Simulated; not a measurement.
# ZrSe2Cl: the cost of one run

Program: an electronic-structure code. Level of theory: DFT PBE+D3(BJ), scalar-relativistic, plane waves, PAW. These are calculated values, not measurements.

5 further runs of the same task are left out: 1 that didn't finish, 4 set aside as unsound or not needed. Runs told in other sessions of the task aren't counted.

### Step 1. The system as given

It takes space group P-3m1 (No. 164, trigonal). Conventional cell: a = 3.755 Å, b = 3.755 Å, c = 32.000 Å, α = 90.00°, β = 90.00°, γ = 120.00°. Zr (site symmetry -3m) has 6 Se at 2.69 Å in its first shell of neighbours. Se (site symmetry 3m) is surrounded by 3 Zr at 2.69 Å.

As a file:

```cif
data_structure
_symmetry_space_group_name_H-M 'P-3m1'
_symmetry_Int_Tables_number 164
_cell_length_a 3.7546
_cell_length_b 3.7546
_cell_length_c 32.0000
_cell_angle_alpha 90.000
_cell_angle_beta 90.000
_cell_angle_gamma 120.000
_cell_volume 390.68
loop_
_atom_site_label
_atom_site_type_symbol
_atom_site_symmetry_multiplicity
_atom_site_Wyckoff_symbol
_atom_site_fract_x
_atom_site_fract_y
_atom_site_fract_z
_atom_site_occupancy
Zr1 Zr 1 b 0.00000 0.00000 0.50000 1
Se1 Se 2 d 0.33333 0.66667 0.54981 1
```

This sheet was relaxed beforehand with the same method; its gap on the mesh is 0.38 eV.

### Step 3. The grid

Atoms count from 1 in the order of the input.

Cl is moved over the surface cell at a fixed height above a rigid substrate; the origin of the map has the adsorbate above Se2; the height is held at 2.20 Å.

First coordinate, position of Cl4 along the first surface vector, from above Se2: 6 values from 0.000 to 0.833, periodic. Second coordinate, position of Cl4 along the second surface vector, from above Se2: 6 values from 0.000 to 0.833, periodic.

Nothing else is relaxed. Points are written as (first, second).

The two vectors of the plane (Å): (3.755, 0.000, 0.000); (-1.877, 3.252, 0.000).

(The set-up runs are not shown.)

### Step 4. Point (0/6, 0/6) of the map's two axes

Input file input.yaml:

```yaml
crystal:
  lattice:
    - [3.7546337894, 0.0, 0.0]
    - [-1.8773168947, 3.2516082435, 0.0]
    - [0.0, 0.0, 20.1876059009]
  atoms:
    - { symbol: Zr, position: [0.0, 0.0, 0.2770909526] }
    - { symbol: Se, position: [0.3333333333, 0.6666666667, 0.3560405298] }
    - { symbol: Se, position: [0.6666666667, 0.3333333333, 0.1981413754] }
    - { symbol: Cl, position: [0.3333333333, 0.6666666667, 0.4650182863], spin: 1.0 }
basis:
  ecutwfc: 420
kpoints:
  mp_grid: { grid: [9, 9, 1] }
hamiltonian:
  xc: pbe
  pseudopotentials: { kind: paw, paw: { folder: soft_1 } }
  dispersion: d3bj
scf:
  occupations: { method: gaussian, width: 0.05 }
output:
  forces: true
  eigenvalues: true
  populations: true
magnetization:
  spin_polarized: true
efield:
  axis: 3
  dipole_correction: true
  ramp_width: 0.04
```

Run with:

```console
$ dft run input.yaml --threads 1 --pin off --max-ram 3072MiB --backend cpu --events-out ev --progress --plain --runs-dir out
```

**Question.** How long does this run take on 1 thread of Arm Neoverse V1, shared host, and how much memory does it need?

About 30 s, with a peak of 0.51 GiB.
